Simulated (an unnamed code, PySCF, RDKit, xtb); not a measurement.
# Isomers of C4H13BFN, a sample narrowed down

Which of a sample of isomers of C4H13BFN is the most stable in the gas at 298.15 K, and what are its properties? The sample is small against all isomers, and the most stable one of this formula need not be in it.

Plan: many cheap relaxations first (GFN2-xTB), then density-functional screening, relaxation at B3LYP-D3(BJ)/def2-SVP, vibrations (at GFN2-xTB) and a final energy. The numbers are computed, not measured.

## Step 1: Possible bonding patterns

Isomers were taken from a list of plausible structures; this is a sample, not all of them. That gives 7 candidates.

| label | SMILES | spin |
| --- | --- | --- |
| c199 | CC(C)[B@H-]([NH3+])CF | singlet |
| c318 | [BH3-][N@H+](C)CCCF | singlet |
| c380 | CC(C)([BH2-][NH3+])CF | singlet |
| c415 | CCCC[B@H-]([NH3+])F | singlet |
| c653 | [BH3-][NH2+]C[C@H](C)CF | singlet |
| c780 | CC(C)[N@H+](C)[BH2-]F | singlet |
| c988 | CC[N+](C)(C)[BH2-]F | singlet |

Candidates are built by distance geometry, with a force field where one applies, in up to four conformers (letters a to d).

Q: Predict the outcome of this search (final energies at CCSD(T)/def2-SVP + MP2/def2-TZVPP - MP2/def2-SVP).

| quantity | value |
| --- | --- |
| lowest structure found | CCCC[B@H-]([NH3+])F, singlet |
| next finalist | CC(C)[N@H+](C)[BH2-]F, singlet, 13.2 kcal/mol higher in G |
| share at equilibrium, among the finalists | 100.0 % |
| dipole moment (PBE0/def2-SVPD) | 5.00 D |
| HOMO energy (PBE0/def2-SVPD) | -7.28 eV |
| LUMO energy (PBE0/def2-SVPD) | -0.23 eV |
| HOMO–LUMO gap (PBE0/def2-SVPD) | 7.05 eV |
| lowest excitation (TD-PBE0/def2-SVPD) | 5.98 eV (f = 0.003) |
| strongest of the states computed, same level | 7.36 eV (f = 0.047) |
| lowest triplet excitation, same level, Tamm-Dancoff | 5.90 eV |
| vertical ionisation energy | 9.26 eV |
| vertical electron affinity | -0.99 eV (unbound: the value depends on the basis) |
| vertical triplet less singlet | +6.28 eV |

The search ends on `CCCC[B@H-]([NH3+])F`. The margin of 13.2 kcal/mol over the next finalist is beyond the usual error of the last level; it says nothing of structures that weren't ranked. HF/STO-3G, r2SCAN-D4/def2-SVP, B3LYP-D3(BJ)/def2-SVP, HF/def2-SVP and MP2/def2-SVP already put its bonding pattern lowest among the structures in one piece; GFN2-xTB favours the singlet CC[N+](C)(C)[BH2-]F. 6 minima inside the window were never screened. Lowest found is not proven lowest: the search is finite, and each finalist counts with one conformer. Only 7 drawn patterns were tried, so whole families of isomers are missing, and the result ranks this sample alone.
